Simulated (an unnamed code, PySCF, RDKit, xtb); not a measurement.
# C2H6BeFSi+: a search for the lowest isomer, part 2 of 3

Given the formula C2H6BeFSi+ (charge +1) and nothing else, which arrangement of the atoms is the most stable in the gas at 600 K, and what are its properties?

xtb, the unnamed code and PySCF; isolated molecules.

### Step 6. The relaxed candidates

```
label     spin  r2SCAN-D4/def2-SVP (kcal/mol)  B3LYP/6-31G*, relaxed (kcal/mol)  time                   note
c849b  singlet                            5.5                               0.0  27 s  same minimum as c365a
c365a  singlet                            0.0                               0.0  15 s                       
c789a  singlet                            7.2                               4.5  32 s
```

c849b: Bond lengths: C2–Be3 1.727 Å, Be3–F4 1.359 Å, C1–Si5 1.842 Å, C2–Si5 1.790 Å, C1–H6 1.094 Å, C1–H7 1.100 Å, C1–H8 1.099 Å, Si5–H9 1.476 Å, C2–H10 1.099 Å, C2–H11 1.098 Å. Some angles: C2–Be3–F4 176.8°, Be3–C2–Si5 113.1°, C1–Si5–C2 125.1°, Be3–C2–H10 102.3°, Be3–C2–H11 103.5°, Si5–C2–H10 112.3°, Si5–C2–H11 113.6°, C1–Si5–H9 117.5°, C2–Si5–H9 117.3°, Si5–C1–H6 113.1°.

c365a: Bond lengths: C1–Be3 1.727 Å, Be3–F4 1.359 Å, C1–Si5 1.790 Å, C2–Si5 1.842 Å, C1–H6 1.098 Å, C1–H7 1.099 Å, Si5–H8 1.476 Å, C2–H9 1.099 Å, C2–H10 1.094 Å, C2–H11 1.100 Å. Some angles: C1–Be3–F4 176.9°, Be3–C1–Si5 113.1°, C1–Si5–C2 125.1°, Be3–C1–H6 103.5°, Be3–C1–H7 102.3°, Si5–C1–H6 113.6°, Si5–C1–H7 112.2°, C1–Si5–H8 117.3°, C2–Si5–H8 117.5°, Si5–C2–H9 109.9°.

c789a: Bond lengths: Be3–F4 1.355 Å, C1–Si5 1.852 Å, C2–Si5 1.852 Å, Be3–Si5 2.223 Å, C1–H6 1.095 Å, C1–H7 1.096 Å, C1–H8 1.105 Å, C2–H9 1.105 Å, C2–H10 1.095 Å, C2–H11 1.096 Å. Some angles: F4–Be3–Si5 180.0°, C1–Si5–C2 116.5°, C1–Si5–Be3 121.8°, C2–Si5–Be3 121.7°, Si5–C1–H6 112.9°, Si5–C1–H7 112.2°, Si5–C1–H8 107.7°, Si5–C2–H9 107.7°, Si5–C2–H10 112.8°, Si5–C2–H11 112.3°.

### Step 7. Vibrations and thermal terms

The lowest few in one piece go on as finalists. Harmonic vibrations at B3LYP/6-31G* test each finalist and give the zero-point energy and the thermal terms. The first, c365a:

input.yaml reads:

```yaml
crystal:
  periodic: [false, false, false]
  atoms:
    - {symbol: C, position_ang: [0.197827, -0.269379, -1.420359]}
    - {symbol: C, position_ang: [-1.225332, -3.045799, -0.610506]}
    - {symbol: Be, position_ang: [1.896711, -0.344289, -1.121180]}
    - {symbol: F, position_ang: [3.228511, -0.477666, -0.883915]}
    - {symbol: Si, position_ang: [-0.514617, -1.860343, -1.827612]}
    - {symbol: H, position_ang: [-0.205027, 0.170017, -0.498095]}
    - {symbol: H, position_ang: [0.138456, 0.439743, -2.258291]}
    - {symbol: H, position_ang: [-0.443482, -2.291967, -3.237396]}
    - {symbol: H, position_ang: [-0.684029, -4.001465, -0.659910]}
    - {symbol: H, position_ang: [-1.206124, -2.669393, 0.416039]}
    - {symbol: H, position_ang: [-2.265979, -3.269667, -0.888409]}
basis:
  gaussian:
    orbitals: 6-31G_st_-spherical.json
total_charge: 1
hamiltonian:
  xc: {name: B3LYP}
scf:
  lower_state_search: "off"
phonons: {}
```

The basis set 6-31G* is read from a file made from the Basis Set Exchange's data (not shown).

Launch:

```console
$ dft run input.yaml --threads 2 --pin off --max-ram 4350MiB --events-out events.jsonl --progress --plain --runs-dir runs
```

What it wrote, shortened:

```text
Warning: RAYON_NUM_THREADS=2 ignored (pool sized by the plan → 2); use --threads N
Functional definition: B3LYP
  name "B3LYP"
[...]
992 factors; integrals over basis functions are off by at most 4.1e-4 eV
[...]
mean field -13162.95852231 eV, -483.7298035213 hartree, gradient 4.1e-6 eV, S^2 0.000000; 0 other end points of the search recorded, 0 dependent functions left out
[...]
Atom 10 at    -2.265979    -3.269667    -0.888409 Å, force    -0.000157     0.000179     0.000322 eV/Å
Dipole moment:    -0.869274    -0.122350    -0.191289 e Å
Vibrations: 56.23 80.10 105.40 209.97 253.63 313.81 477.22 554.97 627.31 676.17 780.94 789.91 855.55 913.94 957.62 1001.66 1336.47 1401.35 1448.08 1452.20 1452.89 2335.08 3034.77 3045.06 3093.74 3119.15 3157.73 cm⁻¹, zero-point energy 2.078655 eV
Checks for a lower state left out: stability, starts, cluster_reference, orbital_swaps, neighbouring_geometries, increment
```

Run time: 56 s. Hardware: 2 threads of Intel Xeon 6975P-C (Granite Rapids), shared host.

### Step 8. Zero-point energy and free-energy terms

At 600 K and 1 atm, ideal gas, rigid rotor and harmonic oscillator:

```
label               SMILES     spin  point group  lowest mode (cm⁻¹)  zero-point (kcal/mol)  G − E (kcal/mol)
c365a  C[SiH+][CH2][Be][F]  singlet           C1                  56                   47.9              -3.0
c789a     C[Si+](C)[Be][F]  singlet           C2                  29                   49.1              -3.8
```

Chiral structures get −RT ln 2 for their mirror image.

### Step 9. The final energy

Each finalist gets a single point at CCSD(T)/def2-SVP + MP2/def2-TZVPP - MP2/def2-SVP.

c365a, CCSD(T)/def2-SVP:

input.yaml reads:

```yaml
crystal:
  periodic: [false, false, false]
  atoms:
    - symbol: C
      position_ang: [0.197827, -0.269379, -1.420359]
    - symbol: C
      position_ang: [-1.225332, -3.045799, -0.610506]
    - symbol: Be
      position_ang: [1.896711, -0.344289, -1.121180]
    - symbol: F
      position_ang: [3.228511, -0.477666, -0.883915]
    - symbol: Si
      position_ang: [-0.514617, -1.860343, -1.827612]
    - symbol: H
      position_ang: [-0.205027, 0.170017, -0.498095]
    - symbol: H
      position_ang: [0.138456, 0.439743, -2.258291]
    - symbol: H
      position_ang: [-0.443482, -2.291967, -3.237396]
    - symbol: H
      position_ang: [-0.684029, -4.001465, -0.659910]
    - symbol: H
      position_ang: [-1.206124, -2.669393, 0.416039]
    - symbol: H
      position_ang: [-2.265979, -3.269667, -0.888409]
basis:
  gaussian: {orbitals: def2-SVP}
total_charge: 1
correlation: {method: ccsd_t, frozen_orbitals: {C: 1, Si: 5, F: 1, H: 0, Be: 0}}
```

Launch:

```console
$ dft run input.yaml --threads 2 --pin off --max-ram 4350MiB --events-out events.jsonl --progress --plain --runs-dir runs
```

What it wrote, shortened:

```text
Warning: RAYON_NUM_THREADS=2 ignored (pool sized by the plan → 2); use --threads N
Functional definition: HF
  name "HF"
[...]
1027 factors; integrals over basis functions are off by at most 1.2e-3 eV
[...]
mean field -13111.21183799 eV, -481.8281479474 hartree, gradient 1.4e-6 eV, S^2 0.000000; 0 other end points of the search recorded, 0 dependent functions left out
8 core orbitals not correlated, not the lowest: weight in the atoms' cores, before any rotation towards them, 1.000 or more for the frozen orbitals, at most 0.000 for the correlated occupied ones
reference -13111.21183799 eV, -481.8281479474 hartree; 14, 14 occupied and 77, 77 virtual orbitals, 1027 factors
second order -15.84698088 eV of doubles, -0.00000000 eV of singles
cycle   1  -16.53883778 eV  change   -6.9e-1 eV  update   9.8e-2
[...]
cycle  10  -17.04827065 eV  change   -1.9e-5 eV  update   2.0e-5
perturbative correction -0.42747050 eV, -0.0157092511 hartree
Total energy: -13128.68757913 eV, -482.4703695890 hartree
```

It took 3.6 s on 2 threads of Intel Xeon 6975P-C (Granite Rapids), shared host.

### Step 10. c365a at MP2/def2-TZVPP

Changes to input.yaml since step 9:

```diff
@@ -26,4 +26,4 @@
 basis:
-  gaussian: {orbitals: def2-SVP}
+  gaussian: {orbitals: def2-TZVPP}
 total_charge: 1
-correlation: {method: ccsd_t, frozen_orbitals: {C: 1, Si: 5, F: 1, H: 0, Be: 0}}
+correlation: {method: mp2, frozen_orbitals: {C: 1, Si: 5, F: 1, H: 0, Be: 0}}
```

Launch:

```console
$ dft run input.yaml --threads 2 --pin off --max-ram 4350MiB --events-out events.jsonl --progress --plain --runs-dir runs
```

What it wrote, shortened:

```text
Warning: RAYON_NUM_THREADS=2 ignored (pool sized by the plan → 2); use --threads N
[... 2 set-up lines as earlier in the session ...]
[...]
1429 factors; integrals over basis functions are off by at most 1.2e-3 eV
[...]
mean field -13120.49388738 eV, -482.1692569710 hartree, gradient 2.0e-6 eV, S^2 0.000000; 0 other end points of the search recorded, 0 dependent functions left out
8 core orbitals not correlated, not the lowest: weight in the atoms' cores, before any rotation towards them, 1.000 or more for the frozen orbitals, at most 0.000 for the correlated occupied ones
reference -13120.49388738 eV, -482.1692569710 hartree; 14, 14 occupied and 216, 216 virtual orbitals, 1429 factors
second order -20.84165944 eV of doubles, -0.00000000 eV of singles
Total energy: -13141.33554682 eV, -482.9351738284 hartree
```

Wall time 2.4 s (2 threads of Intel Xeon 6975P-C (Granite Rapids), shared host).

### Step 11. c789a at CCSD(T)/def2-SVP

input.yaml reads:

```yaml
crystal:
  periodic: [false, false, false]
  atoms:
    - {symbol: C, position_ang: [-1.507538, 1.367778, -0.908848]}
    - {symbol: C, position_ang: [0.095483, -1.050456, 0.316295]}
    - {symbol: Be, position_ang: [-3.237491, -1.744643, -0.736936]}
    - {symbol: F, position_ang: [-4.309799, -2.552270, -0.922706]}
    - {symbol: Si, position_ang: [-1.477740, -0.421077, -0.431016]}
    - {symbol: H, position_ang: [-2.170962, 1.571498, -1.756198]}
    - {symbol: H, position_ang: [-0.504461, 1.758931, -1.112681]}
    - {symbol: H, position_ang: [-1.907506, 1.937477, -0.050863]}
    - {symbol: H, position_ang: [0.707676, -1.476640, -0.498619]}
    - {symbol: H, position_ang: [-0.070666, -1.859190, 1.036297]}
    - {symbol: H, position_ang: [0.685724, -0.250786, 0.777229]}
basis:
  gaussian: {orbitals: def2-SVP}
total_charge: 1
correlation: {method: ccsd_t, frozen_orbitals: {C: 1, Si: 5, F: 1, H: 0, Be: 0}}
```

Launch:

```console
$ dft run input.yaml --threads 2 --pin off --max-ram 4350MiB --events-out events.jsonl --progress --plain --runs-dir runs
```

What it wrote, shortened:

```text
Warning: RAYON_NUM_THREADS=2 ignored (pool sized by the plan → 2); use --threads N
[... 2 set-up lines as earlier in the session ...]
[...]
1026 factors; integrals over basis functions are off by at most 1.2e-3 eV
[...]
mean field -13110.96656661 eV, -481.8191343904 hartree, gradient 6.3e-7 eV, S^2 0.000000; 0 other end points of the search recorded, 0 dependent functions left out
8 core orbitals not correlated, not the lowest: weight in the atoms' cores, before any rotation towards them, 1.000 or more for the frozen orbitals, at most 0.000 for the correlated occupied ones
reference -13110.96656661 eV, -481.8191343904 hartree; 14, 14 occupied and 77, 77 virtual orbitals, 1026 factors
second order -15.72488119 eV of doubles, -0.00000000 eV of singles
cycle   1  -16.47002099 eV  change   -7.5e-1 eV  update   1.0e-1
[...]
cycle   9  -16.99863526 eV  change    1.7e-5 eV  update   2.9e-5
perturbative correction -0.41964163 eV, -0.0154215454 hartree
Total energy: -13128.38484350 eV, -482.4592442596 hartree
```

Wall time 3.6 s (2 threads of Intel Xeon 6975P-C (Granite Rapids), shared host).

### Step 12. The ranking

Energies in kcal/mol from c365a; G adds the thermal terms to the CCSD(T)/def2-SVP + MP2/def2-TZVPP - MP2/def2-SVP energy. The columns left of the relaxed level are at the tight-binding geometries.

```
label               SMILES     spin  GFN2-xTB  HF/STO-3G  r2SCAN-D4/def2-SVP  B3LYP/6-31G*  HF/def2-SVP  MP2/def2-SVP  CCSD(T)/def2-SVP + MP2/def2-TZVPP - MP2/def2-SVP    G  share at equilibrium     T1
c365a  C[SiH+][CH2][Be][F]  singlet       0.0        0.0                 0.0           0.0          0.0           0.0                                               0.0  0.0                99.5 %  0.014
c789a     C[Si+](C)[Be][F]  singlet      -9.3      -14.0                 7.2           4.5          5.7           8.5                                               7.2  6.4                 0.5 %  0.013
```

Lowest found: c365a, `C[SiH+][CH2][Be][F]`, a singlet of point group C1. Bond lengths: C1–Be3 1.727 Å, Be3–F4 1.359 Å, C1–Si5 1.790 Å, C2–Si5 1.842 Å, C1–H6 1.098 Å, C1–H7 1.099 Å, Si5–H8 1.476 Å, C2–H9 1.099 Å, C2–H10 1.094 Å, C2–H11 1.100 Å. Some angles: C1–Be3–F4 176.9°, Be3–C1–Si5 113.1°, C1–Si5–C2 125.1°, Be3–C1–H6 103.5°, Be3–C1–H7 102.3°, Si5–C1–H6 113.6°, Si5–C1–H7 112.2°, C1–Si5–H8 117.3°, C2–Si5–H8 117.5°, Si5–C2–H9 109.9°.

```xyz
11

C     0.1978   -0.2694   -1.4204
C    -1.2253   -3.0458   -0.6105
Be    1.8967   -0.3443   -1.1212
F     3.2285   -0.4777   -0.8839
Si   -0.5146   -1.8603   -1.8276
H    -0.2050    0.1700   -0.4981
H     0.1385    0.4397   -2.2583
H    -0.4435   -2.2920   -3.2374
H    -0.6840   -4.0015   -0.6599
H    -1.2061   -2.6694    0.4160
H    -2.2660   -3.2697   -0.8884
```

### Step 13. Density, orbitals and dipole (PBE0/def2-TZVPD)

input.yaml reads:

```yaml
crystal:
  periodic: [false, false, false]
  atoms:
    - {symbol: C, position_ang: [0.197827, -0.269379, -1.420359]}
    - {symbol: C, position_ang: [-1.225332, -3.045799, -0.610506]}
    - {symbol: Be, position_ang: [1.896711, -0.344289, -1.121180]}
    - {symbol: F, position_ang: [3.228511, -0.477666, -0.883915]}
    - {symbol: Si, position_ang: [-0.514617, -1.860343, -1.827612]}
    - {symbol: H, position_ang: [-0.205027, 0.170017, -0.498095]}
    - {symbol: H, position_ang: [0.138456, 0.439743, -2.258291]}
    - {symbol: H, position_ang: [-0.443482, -2.291967, -3.237396]}
    - {symbol: H, position_ang: [-0.684029, -4.001465, -0.659910]}
    - {symbol: H, position_ang: [-1.206124, -2.669393, 0.416039]}
    - {symbol: H, position_ang: [-2.265979, -3.269667, -0.888409]}
basis:
  gaussian: {orbitals: def2-TZVPD}
total_charge: 1
hamiltonian: {xc: {name: PBE0}}
output: {forces: true, orbitals: {seedname: orbitals}}
```

Launch:

```console
$ dft run input.yaml --threads 2 --pin off --max-ram 4350MiB --events-out events.jsonl --progress --plain --runs-dir runs
```

What it wrote, shortened:

```text
Warning: RAYON_NUM_THREADS=2 ignored (pool sized by the plan → 2); use --threads N
Functional definition: PBE0
  name "PBE0"
[...]
1304 factors; their error is unknown
[...]
mean field -13155.68662542 eV, -483.4625662395 hartree, gradient 2.1e-5 eV, S^2 0.000000; 0 other end points of the search recorded, 0 dependent functions left out
[...]
reference -13155.68667457 eV, -483.4625680456 hartree; 22, 22 occupied and 211, 211 virtual orbitals, 1304 factors
[...]
Atom 6 at     0.138456     0.439743    -2.258291 Å, force    -0.009042    -0.079125     0.020645 eV/Å
Atom 7 at    -0.443482    -2.291967    -3.237396 Å, force    -0.008658     0.008828     0.000049 eV/Å
Atom 8 at    -0.684029    -4.001465    -0.659910 Å, force    -0.013907     0.103013    -0.045407 eV/Å
Atom 9 at    -1.206124    -2.669393     0.416039 Å, force     0.018191    -0.000031    -0.106839 eV/Å
Atom 10 at    -2.265979    -3.269667    -0.888409 Å, force     0.094578     0.047364    -0.026147 eV/Å
Dipole moment:    -0.950728    -0.131140    -0.193590 e Å
```

Wall time 3.6 s (2 threads of Intel Xeon 6975P-C (Granite Rapids), shared host); peak memory 0.62 GiB.

### Step 14. Frequencies after a tight-binding relaxation (GFN2-xTB)

start.xyz reads:

```xyz
11
c365a
C      0.197827    -0.269379    -1.420359
C     -1.225332    -3.045799    -0.610506
Be     1.896711    -0.344289    -1.121180
F      3.228511    -0.477666    -0.883915
Si    -0.514617    -1.860343    -1.827612
H     -0.205027     0.170017    -0.498095
H      0.138456     0.439743    -2.258291
H     -0.443482    -2.291967    -3.237396
H     -0.684029    -4.001465    -0.659910
H     -1.206124    -2.669393     0.416039
H     -2.265979    -3.269667    -0.888409
```

Launch:

```console
$ xtb start.xyz --gfn 2 --ohess tight --chrg 1
```

What it wrote, shortened:

```text
[...]
         ::                     SUMMARY                     ::
         :::::::::::::::::::::::::::::::::::::::::::::::::::::
         :: total energy             -14.094341689284 Eh    ::
         :: gradient norm              0.000371707841 Eh/a0 ::
         :: HOMO-LUMO gap              3.724973981890 eV    ::
         ::.................................................::
         :: SCC energy               -14.249174129559 Eh    ::
         :: -> isotropic ES            0.070195778615 Eh    ::
         :: -> anisotropic ES         -0.013099791769 Eh    ::
         :: -> anisotropic XC         -0.006265437399 Eh    ::
         :: -> dispersion             -0.004432783526 Eh    ::
         :: repulsion energy           0.154832440275 Eh    ::
         :: add. restraining           0.000000000000 Eh    ::
         :: total charge               1.000000000000 e     ::
         :::::::::::::::::::::::::::::::::::::::::::::::::::::
[...]
          | TOTAL ENERGY              -14.094341689290 Eh   |
          | TOTAL ENTHALPY            -14.012168859180 Eh   |
          | TOTAL FREE ENERGY         -14.054628808522 Eh   |
          | GRADIENT NORM               0.000371385072 Eh/α |
[...]
```

### Step 15. Electronic excitations (TD-PBE0/def2-SVPD)

An in-house driver calls PySCF's response routines at TD-PBE0/def2-SVPD; it has no typed input.

What it wrote:

```text
coarse grid: 9664 points
cycle   1  E = -482.9892848900  dE =  4.519e-01  |g| = 6.667e-01  |ddm| = 3.740e+00
cycle   2  E = -482.8701557169  dE =  1.191e-01  |g| = 1.080e+00  |ddm| = 1.503e+00
cycle   3  E = -483.0871422989  dE = -2.170e-01  |g| = 1.094e-01  |ddm| = 8.095e-01
cycle   4  E = -483.0894745794  dE = -2.332e-03  |g| = 3.571e-02  |ddm| = 1.468e-01
cycle   5  E = -483.0898016330  dE = -3.271e-04  |g| = 7.467e-03  |ddm| = 4.352e-02
cycle   6  E = -483.0898170643  dE = -1.543e-05  |g| = 2.214e-03  |ddm| = 1.068e-02
cycle   7  E = -483.0898183453  dE = -1.281e-06  |g| = 4.577e-04  |ddm| = 2.675e-03
final grid: 89208 points
cycle   8  E = -483.1467249900  dE = -5.077e-05  |g| = 6.298e-03  |ddm| = 4.401e-02
cycle   9  E = -483.1467211245  dE =  3.865e-06  |g| = 7.418e-03  |ddm| = 1.340e-02
cycle  10  E = -483.1467351067  dE = -1.398e-05  |g| = 4.342e-04  |ddm| = 7.186e-03
cycle  11  E = -483.1467351367  dE = -3.003e-08  |g| = 2.249e-04  |ddm| = 5.587e-04
cycle  12  E = -483.1467351464  dE = -9.631e-09  |g| = 4.451e-05  |ddm| = 1.871e-04
cycle  13  E = -483.1467351467  dE = -3.779e-10  |g| = 1.748e-05  |ddm| = 6.815e-05
converged SCF energy = -483.1467351467

Static polarisability (au): isotropic 55.942, principal 47.620 51.081 69.124

Singlet excitations
state   eV       nm        f      main configurations
  1   5.7120    217.1   0.02922   H->L 0.56, H-1->L 0.33
  2   5.8600    211.6   0.01850   H-1->L 0.62, H->L 0.19, H-2->L 0.16
  3   6.5211    190.1   0.10262   H-2->L 0.68, H->L 0.22
  4   7.1366    173.7   0.00034   H-3->L 0.98
  5   7.2469    171.1   0.01441   H-4->L 0.92
  6   7.6909    161.2   0.00059   H-6->L 0.93
  7   7.9462    156.0   0.02931   H-5->L 0.91
  8   8.3700    148.1   0.00306   H-8->L 0.95

Triplet excitations (Tamm-Dancoff, eV): 4.7813 5.2929 5.7494
```

The roots found:

```
excited state  energy (eV)  strength
            1        5.712    0.0292
            2        5.860    0.0185
            3        6.521    0.1026
            4        7.137    0.0003
            5        7.247    0.0144
            6        7.691    0.0006
            7        7.946    0.0293
            8        8.370    0.0031
```

(Continued in part 3 of 3.)
